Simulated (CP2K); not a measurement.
**CaF (SMILES [F][Ca]): UPBE/DZVP-MOLOPT-SR-GTH (core potential)**

Aim: the vertical ionisation energy of CaF at UPBE/DZVP-MOLOPT-SR-GTH (core potential), from 2 runs. 

Program for the calculation: CP2K 2026.2.

2 further runs of the same task are left out: 1 that didn't finish, 1 set aside as unsound or not needed.

**1. Starting point**

CaF: 2 atoms, total charge 0, spin state doublet. SMILES: `[F][Ca]`. The shape is that of a PBE0-D4/def2-TZVP optimisation.

Bond lengths: F1–Ca2 1.950 Å.

**2. The energy at UPBE/DZVP-MOLOPT-SR-GTH (core potential)**

Contents of run.inp:

```
&FORCE_EVAL
    METHOD QUICKSTEP
    &DFT
        BASIS_SET_FILE_NAME BASIS_MOLOPT
        POTENTIAL_FILE_NAME GTH_POTENTIALS
        MULTIPLICITY 2
        LSD T
        &QS
            METHOD GPW
            EPS_DEFAULT 1.0E-10
        &END
        &MGRID
            CUTOFF 400
            REL_CUTOFF 50
            NGRIDS 4
        &END
        &POISSON
            PERIODIC NONE
            POISSON_SOLVER MULTIPOLE
        &END
        &SCF
            SCF_GUESS ATOMIC
            EPS_SCF 1.0E-06
            MAX_SCF 150
            ADDED_MOS 10
            &DIAGONALIZATION
                ALGORITHM STANDARD
            &END
            &MIXING
                METHOD DIRECT_P_MIXING
                ALPHA 0.4
            &END
        &END
        &XC
            &XC_FUNCTIONAL PBE
            &END
        &END
        &PRINT
            &MOMENTS
                PERIODIC F
                REFERENCE COM
                MAX_MOMENT 1
            &END
            &MO ON
                ENERGIES T
                OCCUPATION_NUMBERS T
                NDIGITS 6
                &EACH
                    QS_SCF 0
                &END
                ADD_LAST NUMERIC
            &END
            &HIRSHFELD OFF
            &END
        &END
    &END
    &SUBSYS
        &CELL
            ABC 9.4 9.4 11.3
            PERIODIC NONE
        &END
        &COORD
            SCALED T
            F    0.50000000   0.50000000   0.41373142
            Ca   0.50000000   0.50000000   0.58626858
        &END
        &KIND F
            BASIS_SET DZVP-MOLOPT-SR-GTH-q7
            POTENTIAL GTH-PBE-q7
        &END
        &KIND Ca
            BASIS_SET DZVP-MOLOPT-SR-GTH-q10
            POTENTIAL GTH-PBE-q10
        &END
    &END
&END

&GLOBAL
    PROJECT_NAME run
    RUN_TYPE ENERGY
    PRINT_LEVEL MEDIUM
&END
```

The run is started by

```bash
OMP_NUM_THREADS=1 cp2k.psmp -i run.inp > run.out 2>&1
```

What it wrote:

```text
CP2K| version string:                                       CP2K version 2026.2
[...]
 GLOBAL| Method name                                                        CP2K
[...]
 GLOBAL| Run type                                                         ENERGY
[...]
 DFT| Spin unrestricted (spin-polarized) Kohn-Sham calculation               UKS
 DFT| Multiplicity                                                             2
[...]
 DFT| Charge                                                                   0
[...]
 FUNCTIONAL| PBE:
 QS| Method:                                                                 GPW
[...]
 QS| Density cutoff [a.u.]:                                                200.0
[...]
 QS| Relative density cutoff [a.u.]:                                        25.0
[...]
                             - Atoms:                                          2
[...]
                             - Spherical basis functions:                     27
[...]
 Number of electrons:                                                          9
[...]
     1 P_Mix/Diag. 0.40E+00    1.9     0.93924258       -60.8838674052 -6.09E+01
[...]
    14 DIIS/Diag.  0.97E-06    2.0     0.00000057       -60.9834276345 -1.65E-11
  *** SCF run converged in    14 steps ***
[...]
  Overlap energy of the core charge distribution:               0.00000000000000
  Self energy of the core charge distribution:               -136.64443061310084
  Core Hamiltonian energy:                                     35.06777998448350
  Hartree energy:                                              50.37518520190824
  Exchange-correlation energy:                                 -9.78196220781000
  Total energy:                                               -60.98342763451909
[...]
  Ideal and single determinant S**2 :                    0.750000       0.750299
[...]
                     Mulliken Population Analysis
 #  Atom  Element  Kind  Atomic population (alpha,beta) Net charge  Spin moment
       1     F        1         3.772360     3.786386    -0.558746    -0.014026
       2     Ca       2         5.227640     4.213614     0.558746     1.014026
 # Total charge and spin        9.000000     8.000000    -0.000000     1.000000
[...]
  Dipole moment [Debye]
    X=  0.2243888E-09 Y=  0.2243971E-09 Z=  0.3386852E+01  Total=      3.3868517
 ENERGY| Total FORCE_EVAL ( QS ) energy [hartree]            -60.983427634519089
[...]
```

Wall time 30 s (1 thread of Arm Neoverse V1, shared host); peak memory 1 GiB.

**3. The singlet cation, same level**

Contents of molecule.inp:

```
&GLOBAL
 PROJECT molecule
 RUN_TYPE ENERGY
 PRINT_LEVEL MEDIUM
&END GLOBAL

&FORCE_EVAL
 METHOD Quickstep
 &DFT
  BASIS_SET_FILE_NAME BASIS_MOLOPT
  POTENTIAL_FILE_NAME GTH_POTENTIALS
  CHARGE 1
  &QS
   METHOD GPW
   EPS_DEFAULT 1.0E-10
  &END QS
  ! plane-wave cutoff in Ry
  &MGRID
   CUTOFF 400
   REL_CUTOFF 50
   NGRIDS 4
  &END MGRID
  ! cluster boundary conditions
  &POISSON
   PERIODIC NONE
   POISSON_SOLVER MULTIPOLE
  &END POISSON
  ! self-consistent field
  &SCF
   SCF_GUESS ATOMIC
   EPS_SCF 1.0E-06
   MAX_SCF 50
   &OT
    MINIMIZER DIIS
    PRECONDITIONER FULL_ALL
   &END OT
   &OUTER_SCF
    EPS_SCF 1.0E-06
    MAX_SCF 5
   &END OUTER_SCF
  &END SCF
  &XC
   &XC_FUNCTIONAL PBE
   &END XC_FUNCTIONAL
  &END XC
  ! extra output
  &PRINT
   &MOMENTS
    PERIODIC F
    REFERENCE COM
    MAX_MOMENT 1
   &END MOMENTS
   &MO_CUBES
    NLUMO 5
    NHOMO -1
    WRITE_CUBE F
   &END MO_CUBES
   &HIRSHFELD OFF
   &END HIRSHFELD
  &END PRINT
 &END DFT
 &SUBSYS
  &CELL
   ABC 9.4 9.4 11.3
   PERIODIC NONE
  &END CELL
  &COORD
   SCALED T
   F    0.50000000   0.50000000   0.41373142
   Ca   0.50000000   0.50000000   0.58626858
  &END COORD
  &KIND F
   BASIS_SET DZVP-MOLOPT-SR-GTH-q7
   POTENTIAL GTH-PBE-q7
  &END KIND
  &KIND Ca
   BASIS_SET DZVP-MOLOPT-SR-GTH-q10
   POTENTIAL GTH-PBE-q10
  &END KIND
 &END SUBSYS
&END FORCE_EVAL
```

The run is started by

```bash
OMP_NUM_THREADS=1 cp2k.psmp molecule.inp > molecule.out
```

What it wrote:

```text
CP2K| version string:                                       CP2K version 2026.2
[...]
 GLOBAL| Method name                                                        CP2K
[...]
 GLOBAL| Run type                                                         ENERGY
[...]
 DFT| Spin restricted Kohn-Sham (RKS) calculation                            RKS
 DFT| Multiplicity                                                             1
[...]
 DFT| Charge                                                                   1
[...]
 FUNCTIONAL| PBE:
 QS| Method:                                                                 GPW
[...]
 QS| Density cutoff [a.u.]:                                                200.0
[...]
 QS| Relative density cutoff [a.u.]:                                        25.0
[...]
                             - Atoms:                                          2
[...]
                             - Spherical basis functions:                     27
[...]
 Number of electrons:                                                         16
[...]
     1 OT DIIS     0.15E+00    1.2     0.43216888       -59.5075937396 -5.95E+01
[...]
    12 OT DIIS     0.15E+00    1.2     0.00000041       -60.7677294789 -4.36E-10
  *** SCF run converged in    12 steps ***
[...]
  Overlap energy of the core charge distribution:               0.00000000000000
  Self energy of the core charge distribution:               -136.64443061310084
  Core Hamiltonian energy:                                     34.82169026759711
  Hartree energy:                                              50.65964658297881
  Exchange-correlation energy:                                 -9.60463571637908
  Total energy:                                               -60.76772947890400
[...]
                     Mulliken Population Analysis
 #  Atom  Element  Kind  Atomic population                           Net charge
       1     F        1          7.468721                             -0.468721
       2     Ca       2          8.531279                              1.468721
 # Total charge                             16.000000                  1.000000
[...]
  Dipole moment [Debye]
    X= -0.6803690E-07 Y= -0.6074612E-06 Z=  0.8262969E+01  Total=      8.2629690
[...]
 HOMO - LUMO gap [eV] :    4.874746
 ENERGY| Total FORCE_EVAL ( QS ) energy [hartree]            -60.767729478904002
[...]
```

It took 2.4 min on 1 thread of Arm Neoverse V1, shared host; peak memory 0.8 GiB.

**4. Results**

Level: UPBE/DZVP-MOLOPT-SR-GTH (core potential).

```
                                          quantity         value
                         doublet CaF: total energy  -60.98343 Eh
                        doublet CaF: dipole moment        3.39 D
   doublet CaF: HOMO energy (highest over α and β)      -3.35 eV
    doublet CaF: LUMO energy (lowest over α and β)      -2.33 eV
                                 doublet CaF: ⟨S²⟩         0.750
                      singlet cation: total energy  -60.76773 Eh
                       singlet cation: HOMO energy     -13.09 eV
                       singlet cation: LUMO energy      -8.22 eV
                     singlet cation: HOMO–LUMO gap       4.87 eV
vertical ionisation energy (to the singlet cation)      5.869 eV
```

The vertical ionisation energy comes to 5.87 eV (566 kJ/mol). 
